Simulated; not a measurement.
# CH2AlN (SMILES N#[C][AlH2]) at revPBE/STO-3G

What is the electronic atomisation energy of CH2AlN at revPBE/STO-3G? 

The calculation is run with an electronic-structure code.

72 further runs of the same task are left out: 3 that didn't finish, 69 set aside as unsound or not needed.

## 1. The system as given

The species is CH2AlN (5 atoms), meant as a singlet with charge 0. SMILES: `N#[C][AlH2]`. The shape is that of a PBE0-D4/def2-TZVP optimisation.

Bond lengths: N1–C2 1.154 Å, C2–Al3 1.938 Å, Al3–H4 1.573 Å, Al3–H5 1.572 Å. Angles: N1–C2–Al3 180.0°, C2–Al3–H4 117.0°, C2–Al3–H5 117.0°, H4–Al3–H5 126.1°.

## 2. The energy at revPBE/STO-3G

Contents of job.yaml:

```yaml
crystal:
  periodic: [false, false, false]
  atoms:
    - {symbol: "N", position_ang: [1.382300, -1.346000, 1.394200]}
    - {symbol: C, position_ang: [0.714200, -0.698000, 0.711800]}
    - {symbol: Al, position_ang: [-0.407200, 0.390000, -0.434600]}
    - {symbol: H, position_ang: [-1.629700, -0.322900, -1.120200]}
    - {symbol: H, position_ang: [-0.009700, 1.903200, -0.592600]}
basis:
  gaussian: {orbitals: STO-3G}
hamiltonian: {xc: {name: revPBE}}
accuracy: high
```

On the command line:

```console
$ dft run job.yaml --threads 1 --pin off --max-ram 2610MiB --events-out events.jsonl --progress --plain --runs-dir runs
```

Log:

```text
Warning: RAYON_NUM_THREADS=1 ignored (pool sized by the plan → 1); use --threads N
Functional definition: revPBE
  name "revPBE"
  parameter kappa = 1.245
  parameter beta = 0.06672455060314922
  exchange = pbe_x(kappa = kappa, mu = beta*pi^2/3)
  correlation = pbe_c(beta = beta)
374 factors; integrals over basis functions are off by at most 9.3e-9 eV
mean field evaluation 1: about -9038.6700 eV, gradient 3.2e1 eV
mean field evaluation 2: about -9026.2252 eV, gradient 7.4e1 eV
mean field evaluation 4: about -9041.8372 eV, gradient 1.7e0 eV
mean field evaluation 8: about -9041.7539 eV, gradient 9.6e-2 eV
mean field evaluation 16: about -9041.7539 eV, gradient 1.6e-7 eV
mean field -9041.75390792 eV, -332.2783273950 hartree, gradient 2.9e-8 eV, S^2 0.000000; 0 other end points of the search recorded, 0 dependent functions left out
reference -9041.75391005 eV, -332.2783274733 hartree; 14, 14 occupied and 7, 7 virtual orbitals, 374 factors
Total energy: -9041.75391005 eV, -332.2783274733 hartree
```

Run time: 1.1 s. Hardware: 1 thread of Arm Neoverse V1, shared host; peak memory 0.096 GiB.

## 3. The Al atom, same level

Contents of job.yaml:

```yaml
crystal:
  periodic: [false, false, false]
  atoms:
    - {symbol: Al, position_ang: [0.000000, 0.000000, 0.000000]}
basis:
  gaussian: {orbitals: STO-3G}
magnetization: {spin_polarized: true, initial_magnetization: 1}
hamiltonian: {xc: {name: revPBE}}
accuracy: high
```

Run the same way, it converges to -239.25883 Eh (log not shown).

## 4. The C atom

Contents of in.yaml:

```yaml
crystal:
  periodic: [false, false, false]
  atoms:
    - {symbol: C, position_ang: [0.000000, 0.000000, 0.000000]}
basis:
  gaussian:
    orbitals: STO-3G
total_charge: 0
magnetization:
  spin_polarized: true
  initial_magnetization: 2
hamiltonian:
  xc: {name: revPBE}
accuracy: high
```

Run the same way, it converges to -37.33887 Eh (log not shown).

## 5. The H atom at the same level

Contents of in.yaml:

```yaml
crystal:
  periodic: [false, false, false]
  atoms:
    - symbol: H
      position_ang: [0.000000, 0.000000, 0.000000]
basis:
  gaussian:
    orbitals: STO-3G
magnetization:
  spin_polarized: true
  initial_magnetization: 1
hamiltonian:
  xc: {name: revPBE}
accuracy: high
```

Run the same way, it converges to -0.47010 Eh (log not shown).

## 6. The N atom, same level

Contents of job.yaml:

```yaml
crystal:
  periodic: [false, false, false]
  atoms:
    - {symbol: N, position_ang: [0.000000, 0.000000, 0.000000]}
basis:
  gaussian: {orbitals: STO-3G}
magnetization: {spin_polarized: true, initial_magnetization: 3}
hamiltonian: {xc: {name: revPBE}}
accuracy: high
```

Run the same way, it converges to -53.87487 Eh (log not shown).

## 7. Outcome

Level: revPBE/STO-3G.

| quantity | value |
| --- | --- |
| molecule: total energy | -332.27833 Eh |
| Al atom: total energy | -239.25883 Eh |
| Al atom: ⟨S²⟩ | 0.750 |
| C atom: total energy | -37.33887 Eh |
| C atom: ⟨S²⟩ | 2.000 |
| H atom: total energy | -0.47010 Eh |
| H atom: ⟨S²⟩ | 0.750 |
| N atom: total energy | -53.87487 Eh |
| N atom: ⟨S²⟩ | 3.750 |
| electronic atomisation energy | 23.553 eV |

**Reading.** Taking the molecule apart into free atoms costs 23.55 eV (543 kcal/mol), before zero-point energy and without spin-orbit coupling. In a minimal basis such a difference can be off by several eV, whatever the method.
